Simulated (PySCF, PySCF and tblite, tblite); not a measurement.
# C6H12O2: a path driven as ring inversion, and NMR exchange

Aim: the barrier and rate of ring inversion in C6H12O2 (`C1COCCCOC1`), and what it does to NMR lines.

Computed with tblite 0.8.0 (tight binding) and PySCF 2.14.0 (DFT, with response routines of our own); each step states its level. Atoms count from 0 throughout.

## 1. The molecule as given

20 atoms, charge 0, multiplicity 1; geometry from: force field or distance geometry start.

Bonds of the start (Å): C0–C1 1.52, C0–C7 1.52, C0–H8 1.10, C0–H9 1.09, C1–H10 1.10, C1–H11 1.09, C1–O2 1.43, C3–C4 1.53, C3–H12 1.11, C3–H13 1.09, C4–C5 1.52, C4–H14 1.10, C4–H15 1.09, C5–H16 1.10, C5–H17 1.10, C5–O6 1.42, C7–H18 1.10, C7–H19 1.10, O2–C3 1.41, O6–C7 1.41.

## 2. GFN2-xTB relaxation, start minimum

Job settings and geometry (Å):

```
{"job": {"xc": "GFN2-xTB", "basis": "xTB", "kind": "relax"}, "charge": 0, "multiplicity": 1}
C     -1.594700    -0.001300    -0.334500
C     -1.180300     1.315100     0.312500
O     -0.006200     1.864200    -0.293100
C      1.222900     1.299600     0.109900
C      1.513400    -0.024300    -0.591200
C      1.205700    -1.259000     0.241000
O      0.080100    -1.122500     1.088300
C     -1.174500    -1.235200     0.451100
H     -2.691900    -0.027600    -0.417100
H     -1.224400    -0.055300    -1.353400
H     -1.049000     1.231600     1.406200
H     -1.975000     2.042200     0.157700
H      1.273000     1.216800     1.220400
H      1.995500     2.014000    -0.183400
H      2.574400    -0.056500    -0.864400
H      0.960700    -0.069900    -1.531100
H      2.065200    -1.431700     0.911900
H      1.118600    -2.156800    -0.385900
H     -1.912800    -1.401200     1.252500
H     -1.206000    -2.131600    -0.181700
```

Launch:

```sh
> OMP_NUM_THREADS=1 python ens_run.py task.json out
```

One launch serves the whole session.

Log:

```text
step      E/eV     max force
  0    -737.06638    0.841
  1    -737.10542    0.367
  2    -737.12335    0.292
  3    -737.14650    0.316
  4    -737.15531    0.176
  5    -737.15901    0.134
  6    -737.16107    0.117
  7    -737.16255    0.089
  8    -737.16319    0.044
  9    -737.16346    0.034
 10    -737.16369    0.049
 11    -737.16395    0.050
 12    -737.16419    0.034
 13    -737.16441    0.031
 14    -737.16461    0.036
 15    -737.16481    0.041
 16    -737.16496    0.023
 17    -737.16504    0.017
 18    -737.16509    0.015
 19    -737.16512    0.015
 20    -737.16515    0.009
 21    -737.16517    0.013
 22    -737.16519    0.013
 23    -737.16520    0.011
 24    -737.16521    0.006
 25    -737.16521    0.004
 26    -737.16522    0.004
 27    -737.16522    0.009
 28    -737.16523    0.006
 29    -737.16523    0.004
 30    -737.16523    0.003
 31    -737.16523    0.004
 32    -737.16523    0.005
 33    -737.16523    0.003
```

Run time: 0.15 s. Hardware: 1 thread of Arm Neoverse V2, shared host.

Relaxing gained 0.099 eV and moved the atoms by 0.04 Å on average (rms).

## 3. Relaxed scan, ring torsion 0 driven

Job settings and geometry (Å):

```
{"job": {"xc": "GFN2-xTB", "basis": "xTB", "coordinate": [["t", [7, 0, 1, 2], 1.0]], "kind": "drive"}, "charge": 0, "multiplicity": 1}
C     -1.615917    -0.005463    -0.346480
C     -1.173333     1.316705     0.304080
O     -0.013279     1.879932    -0.264223
C      1.217204     1.299057     0.102392
C      1.525614    -0.027842    -0.612853
C      1.209539    -1.256079     0.256127
O      0.079675    -1.129385     1.084153
C     -1.175786    -1.238373     0.459527
H     -2.703829    -0.029789    -0.419525
H     -1.219425    -0.037423    -1.361325
H     -1.034136     1.166828     1.383393
H     -1.942301     2.077949     0.148731
H      1.258082     1.148644     1.189821
H      1.960345     2.049593    -0.179401
H      2.585318    -0.067220    -0.867677
H      0.963901    -0.052188    -1.546701
H      2.033339    -1.416768     0.958173
H      1.114969    -2.148787    -0.381286
H     -1.871099    -1.386376     1.291336
H     -1.204030    -2.132335    -0.182506
```

Log:

```text
point  coordinate     E/eV
  0     87.100     -737.12056
  1     74.300     -737.00786
  2     59.700     -737.07464
  3     46.700     -737.05889
  4     33.600     -737.02561
  5     20.300     -736.98769
  6      6.800     -736.95758
  7     -6.600     -736.94641
  8    -19.800     -736.94343
  9    -32.900     -736.93023
 10    -46.000     -736.89521
 11    -60.300     -736.90518
 12    -73.800     -737.00000
 13    -86.400     -737.05400
 14    -99.100     -737.05238
```

It took 3.2 s on 1 thread of Arm Neoverse V2, shared host.

The highest point is number 10, 5.2 kcal/mol above the first.

## 4. Relaxed scan, ring torsion 3 driven

Job settings and geometry (Å):

```
{"job": {"xc": "GFN2-xTB", "basis": "xTB", "coordinate": [["t", [2, 3, 4, 5], 1.0]], "kind": "drive"}, "charge": 0, "multiplicity": 1}
C     -1.696597     0.209093     0.455322
C     -1.021867     1.115693    -0.583453
O      0.059924     1.878209    -0.097880
C      1.073389     1.187661     0.597828
C      1.817717     0.115217    -0.203958
C      1.072596    -1.236018    -0.292257
O      0.148251    -1.460560     0.751084
C     -1.208433    -1.246922     0.444655
H     -1.557027     0.642937     1.446341
H     -2.768380     0.180987     0.252728
H     -1.731827     1.872935    -0.928236
H     -0.716467     0.521063    -1.457423
H      0.683968     0.728126     1.515584
H      1.775565     1.976676     0.878519
H      2.772631    -0.043832     0.297660
H      2.020214     0.487696    -1.208795
H      1.806891    -2.046544    -0.216925
H      0.567603    -1.336351    -1.261393
H     -1.755527    -1.802699     1.212627
H     -1.442195    -1.690952    -0.535793
```

Log:

```text
point  coordinate     E/eV
  0    -67.800     -737.04462
  1    -54.100     -736.99028
  2    -39.700     -737.06415
  3    -25.600     -737.07736
  4    -11.700     -737.08446
  5      2.400     -737.10642
  6     16.200     -737.13561
  7     30.000     -737.16155
  8     43.600     -737.15930
  9     57.200     -737.12143
 10     70.700     -737.04598
 11     84.500     -736.93655
 12     99.600     -736.92875
```

Wall time 3 s (1 thread of Arm Neoverse V2, shared host).

The highest point is number 12, 2.7 kcal/mol above the first.

## 5. Relaxed scan, ring torsion 0 driven

Job settings and geometry (Å):

```
{"job": {"xc": "GFN2-xTB", "basis": "xTB", "coordinate": [["t", [7, 0, 1, 2], 1.0]], "kind": "drive"}, "charge": 0, "multiplicity": 1}
C     -1.850404    -0.107240     0.079755
C     -1.129405     1.069818     0.744549
O     -0.324474     1.854524    -0.106471
C      0.757346     1.211781    -0.742176
C      1.685459     0.422385     0.191607
C      1.381898    -1.081052     0.268712
O      0.123658    -1.445373     0.782659
C     -0.968460    -1.362456    -0.108189
H     -2.690693    -0.363782     0.725537
H     -2.248437     0.208389    -0.885388
H     -0.552805     0.687714     1.596980
H     -1.872143     1.778021     1.120312
H      1.309916     2.037341    -1.199832
H      0.399093     0.559246    -1.552483
H      1.643764     0.864378     1.187979
H      2.710301     0.516519    -0.170926
H      2.102861    -1.547617     0.947340
H      1.515409    -1.519762    -0.732746
H     -1.578603    -2.251889     0.087895
H     -0.608043    -1.430512    -1.142516
```

Log:

```text
point  coordinate     E/eV
  0     67.700     -737.04444
  1     54.100     -736.99000
  2     39.600     -737.06399
  3     25.600     -737.07705
  4     11.600     -737.08452
  5     -2.500     -737.10642
  6    -16.200     -737.13541
  7    -30.000     -737.16165
  8    -43.600     -737.15927
  9    -57.200     -737.12155
 10    -70.700     -737.04620
 11    -84.500     -736.93634
 12    -99.600     -736.92469
```

It took 3 s on 1 thread of Arm Neoverse V2, shared host.

The highest point is number 12, 2.8 kcal/mol above the first.

## 6. Relaxed scan, ring torsion 3 driven

Job settings and geometry (Å):

```
{"job": {"xc": "GFN2-xTB", "basis": "xTB", "coordinate": [["t", [2, 3, 4, 5], 1.0]], "kind": "drive"}, "charge": 0, "multiplicity": 1}
C     -1.710688     0.220913     0.434887
C     -1.031336     1.089780    -0.632882
O      0.042868     1.876119    -0.168927
C      1.052571     1.218739     0.563326
C      1.810482     0.118849    -0.187049
C      1.072655    -1.238481    -0.230853
O      0.138576    -1.427558     0.810805
C     -1.215770    -1.232150     0.482622
H     -1.580976     0.692737     1.409816
H     -2.780808     0.180306     0.225430
H     -1.741657     1.829343    -1.013409
H     -0.715529     0.462590    -1.480031
H      0.656357     0.794521     1.495105
H      1.748527     2.021740     0.818563
H      2.759963    -0.015588     0.331965
H      2.023620     0.452318    -1.203384
H      1.809756    -2.041883    -0.116827
H      0.578661    -1.378743    -1.200716
H     -1.768581    -1.762742     1.264211
H     -1.436649    -1.712360    -0.483693
```

Log:

```text
point  coordinate     E/eV
  0    -67.700     -737.04439
  1    -54.000     -736.98994
  2    -39.600     -737.06429
  3    -25.600     -737.07738
  4    -11.600     -737.08452
  5      2.500     -737.10652
  6     16.200     -737.13568
  7     30.100     -737.16158
  8     43.700     -737.15926
  9     57.200     -737.12135
 10     70.700     -737.04589
 11     84.500     -736.93649
 12     99.600     -736.92773
```

It took 3 s on 1 thread of Arm Neoverse V2, shared host.

The highest point is number 12, 2.7 kcal/mol above the first.

## 7. Nudged elastic band, leg 1

Job settings and geometry (Å):

```
{"job": {"xc": "GFN2-xTB", "basis": "xTB", "kind": "neb"}, "charge": 0, "multiplicity": 1}
C     -1.615917    -0.005463    -0.346480
C     -1.173333     1.316705     0.304080
O     -0.013279     1.879932    -0.264223
C      1.217204     1.299057     0.102392
C      1.525614    -0.027842    -0.612853
C      1.209539    -1.256079     0.256127
O      0.079675    -1.129385     1.084153
C     -1.175786    -1.238373     0.459527
H     -2.703829    -0.029789    -0.419525
H     -1.219425    -0.037423    -1.361325
H     -1.034136     1.166828     1.383393
H     -1.942301     2.077949     0.148731
H      1.258082     1.148644     1.189821
H      1.960345     2.049593    -0.179401
H      2.585318    -0.067220    -0.867677
H      0.963901    -0.052188    -1.546701
H      2.033339    -1.416768     0.958173
H      1.114969    -2.148787    -0.381286
H     -1.871099    -1.386376     1.291336
H     -1.204030    -2.132335    -0.182506
```

Log:

```text
image   E - E0 / eV
  0       0.0000
  1       0.1971
  2       0.0240
  3       0.0969
  4       0.2037
  5       0.2882
  6       0.1088
```

Run time: 1.6 s. Hardware: 1 thread of Arm Neoverse V2, shared host; peak memory 0.2 GiB.

The highest point is number 5, 6.6 kcal/mol above the first.

## 8. Saddle search, leg 1

Job settings and geometry (Å):

```
{"job": {"xc": "GFN2-xTB", "basis": "xTB", "kind": "saddle"}, "charge": 0, "multiplicity": 1}
C     -1.674160     0.220975     0.442949
C     -1.268870     1.439818    -0.384907
O      0.110667     1.660797    -0.611948
C      1.074976     1.100732     0.258286
C      1.718464    -0.136421    -0.395810
C      1.274674    -1.487470     0.194168
O     -0.018374    -1.531786     0.745668
C     -1.096238    -1.109790    -0.069553
H     -1.358546     0.338457     1.481426
H     -2.764211     0.184679     0.439920
H     -1.693647     2.339931     0.088425
H     -1.704348     1.349479    -1.388180
H      0.659376     0.851793     1.236634
H      1.830451     1.881182     0.399290
H      2.804079    -0.082276    -0.321264
H      1.461093    -0.087443    -1.455364
H      1.915067    -1.758069     1.038367
H      1.385239    -2.261628    -0.582385
H     -1.860624    -1.892413     0.001610
H     -0.795070    -1.020548    -1.117330
```

Log:

```text
step      E/eV     max force
  0    -736.87707   0.0581
  1    -736.88602   0.1107
  2    -736.88178   0.0379
  3    -736.88569   0.0577
  4    -736.88747   0.0654
  5    -736.88773   0.0235
  6    -736.88774   0.0010
lowest wavenumbers (cm-1): -134.8 129.8 181.6 256.0 280.2 338.4
```

It took 2.3 s on 1 thread of Arm Neoverse V2, shared host; peak memory 0.2 GiB.

Point group C1; 1 imaginary mode, 135i cm⁻¹, carried by O2, C1, H11, H10. It was not shown to link both ends.

## 9. Saddle search, leg 1

Job settings and geometry (Å):

```
{"job": {"xc": "GFN2-xTB", "basis": "xTB", "kind": "saddle"}, "charge": 0, "multiplicity": 1}
C     -1.696810     0.197253     0.433704
C     -1.289973     1.448839    -0.347539
O      0.075925     1.581619    -0.681797
C      1.073954     1.108349     0.204523
C      1.738825    -0.154826    -0.373943
C      1.269180    -1.489892     0.236390
O     -0.049339    -1.540936     0.722764
C     -1.096856    -1.103320    -0.127573
H     -1.392558     0.272006     1.478619
H     -2.786979     0.149227     0.414702
H     -1.610353     2.334293     0.228200
H     -1.805707     1.467836    -1.313024
H      0.687949     0.921838     1.208864
H      1.819207     1.910205     0.265570
H      2.819164    -0.099330    -0.237102
H      1.544829    -0.138151    -1.448240
H      1.870051    -1.721597     1.121274
H      1.431898    -2.288723    -0.505495
H     -1.853506    -1.896066    -0.126108
H     -0.748900    -0.958625    -1.153789
```

Log:

```text
step      E/eV     max force
  0    -736.89521   0.2566
  1    -736.89602   0.0859
  2    -736.88628   0.2502
  3    -736.89559   0.0354
  4    -736.89159   0.0570
  5    -736.88779   0.1272
  6    -736.89027   0.0187
  7    -736.88856   0.0295
  8    -736.88775   0.0329
  9    -736.88773   0.0122
 10    -736.88773   0.0017
lowest wavenumbers (cm-1): -134.8 129.6 181.6 256.0 280.2 338.4
```

Wall time 2.9 s (1 thread of Arm Neoverse V2, shared host); peak memory 0.2 GiB.

Point group C1; 1 imaginary mode, 135i cm⁻¹, carried by O2, C1, H11, H10. It was not shown to link both ends.

## 10. Nudged elastic band, leg 3

Job settings and geometry (Å):

```
{"job": {"xc": "GFN2-xTB", "basis": "xTB", "kind": "neb"}, "charge": 0, "multiplicity": 1}
C     -1.696597     0.209093     0.455322
C     -1.021867     1.115693    -0.583453
O      0.059924     1.878209    -0.097880
C      1.073389     1.187661     0.597828
C      1.817717     0.115217    -0.203958
C      1.072596    -1.236018    -0.292257
O      0.148251    -1.460560     0.751084
C     -1.208433    -1.246922     0.444655
H     -1.557027     0.642937     1.446341
H     -2.768380     0.180987     0.252728
H     -1.731827     1.872935    -0.928236
H     -0.716467     0.521063    -1.457423
H      0.683968     0.728126     1.515584
H      1.775565     1.976676     0.878519
H      2.772631    -0.043832     0.297660
H      2.020214     0.487696    -1.208795
H      1.806891    -2.046544    -0.216925
H      0.567603    -1.336351    -1.261393
H     -1.755527    -1.802699     1.212627
H     -1.442195    -1.690952    -0.535793
```

Log:

```text
image   E - E0 / eV
  0       0.0000
  1       0.0435
  2       0.0936
  3      -0.0039
  4      -0.0179
  5      -0.0682
  6      -0.1008
```

Run time: 1.1 s. Hardware: 1 thread of Arm Neoverse V2, shared host; peak memory 0.2 GiB.

The highest point is number 2, 2.2 kcal/mol above the first.

## 11. Saddle search, leg 3

Job settings and geometry (Å):

```
{"job": {"xc": "GFN2-xTB", "basis": "xTB", "kind": "saddle"}, "charge": 0, "multiplicity": 1}
C     -1.582595     0.137689     0.486742
C     -1.163443     1.075918    -0.648061
O      0.172995     1.556924    -0.727837
C      1.090492     1.294505     0.307187
C      1.913088     0.016347     0.075979
C      1.083956    -1.171462    -0.416781
O      0.163300    -1.639081     0.549322
C     -1.185177    -1.334212     0.311385
H     -1.223269     0.495476     1.451720
H     -2.673947     0.166897     0.515052
H     -1.806334     1.966799    -0.603012
H     -1.364369     0.574704    -1.606098
H      0.601756     1.263549     1.285339
H      1.773482     2.151494     0.307626
H      2.401339    -0.258182     1.011401
H      2.676852     0.216621    -0.675728
H      1.763455    -2.006718    -0.627753
H      0.571416    -0.906704    -1.347268
H     -1.729818    -1.933437     1.046970
H     -1.483178    -1.667128    -0.696186
```

Log:

```text
step      E/eV     max force
  0    -736.97083   0.0467
  1    -736.97818   0.0717
  2    -736.98423   0.1415
  3    -736.98120   0.0293
  4    -736.98516   0.0359
  5    -736.98705   0.0266
  6    -736.98726   0.0033
lowest wavenumbers (cm-1): -130.6 137.7 179.7 283.0 290.8 354.8
```

Wall time 3.1 s (1 thread of Arm Neoverse V2, shared host); peak memory 0.2 GiB.

Point group C1; 1 imaginary mode, 131i cm⁻¹, carried by O2, C1, H10, H11. Steps downhill from it reached both ends.

## 12. Nudged elastic band, leg 4

Job settings and geometry (Å):

```
{"job": {"xc": "GFN2-xTB", "basis": "xTB", "kind": "neb"}, "charge": 0, "multiplicity": 1}
C     -1.549465    -0.040386     0.699166
C     -1.298887     1.179982    -0.201590
O     -0.150598     1.101370    -1.010007
C      1.085589     1.306745    -0.371337
C      1.590114     0.126256     0.474692
C      1.240262    -1.238505    -0.143879
O      0.109114    -1.857560     0.424612
C     -1.149580    -1.364919     0.025897
H     -1.001770     0.045502     1.637714
H     -2.612648    -0.060078     0.941622
H     -1.270729     2.094877     0.410286
H     -2.120201     1.267875    -0.919240
H      1.046829     2.217599     0.245928
H      1.783124     1.476537    -1.197171
H      1.178202     0.161063     1.483331
H      2.673239     0.220888     0.560775
H      2.052814    -1.945253     0.043725
H      1.108808    -1.127162    -1.228871
H     -1.848792    -2.152181     0.319554
H     -1.184392    -1.247433    -1.065820
```

Log:

```text
image   E - E0 / eV
  0       0.0000
  1       0.0183
  2       0.0659
  3       0.1237
  4       0.1630
  5       0.1633
  6       0.1008
```

It took 1.8 s on 1 thread of Arm Neoverse V2, shared host; peak memory 0.2 GiB.

The highest point is number 5, 3.8 kcal/mol above the first.

## 13. Saddle search, leg 4

Job settings and geometry (Å):

```
{"job": {"xc": "GFN2-xTB", "basis": "xTB", "kind": "saddle"}, "charge": 0, "multiplicity": 1}
C     -1.887104    -0.163030     0.242474
C     -1.143472     1.148138     0.521553
O     -0.394085     1.683901    -0.542472
C      0.884946     1.159190    -0.865449
C      1.650207     0.368983     0.200709
C      1.364994    -1.140218     0.211846
O      0.101732    -1.534083     0.681630
C     -0.985280    -1.319175    -0.197032
H     -2.386549    -0.443520     1.171536
H     -2.643529    -0.007671    -0.527872
H     -0.528820     1.022322     1.419827
H     -1.886434     1.925040     0.728760
H      1.470670     2.047940    -1.129878
H      0.800357     0.542721    -1.774020
H      1.469773     0.787126     1.190989
H      2.714960     0.483328    -0.011774
H      2.071215    -1.625190     0.892786
H      1.533078    -1.537924    -0.802026
H     -1.578733    -2.242754    -0.192511
H     -0.627924    -1.155124    -1.219077
```

Log:

```text
step      E/eV     max force
  0    -737.00196   0.0366
  1    -736.99210   0.1295
  2    -737.00006   0.0358
  3    -736.99483   0.0549
  4    -736.98946   0.0810
  5    -736.98657   0.1200
  6    -736.98693   0.0775
  7    -736.98728   0.0073
  8    -736.98726   0.0081
  9    -736.98726   0.0010
lowest wavenumbers (cm-1): -130.7 137.3 179.5 282.9 290.8 354.7
```

Wall time 2.7 s (1 thread of Arm Neoverse V2, shared host); peak memory 0.2 GiB.

Point group C1; 1 imaginary mode, 131i cm⁻¹, carried by O2, C3, H12, H13. Steps downhill from it reached both ends.

(Continued in part 2 of 4.)
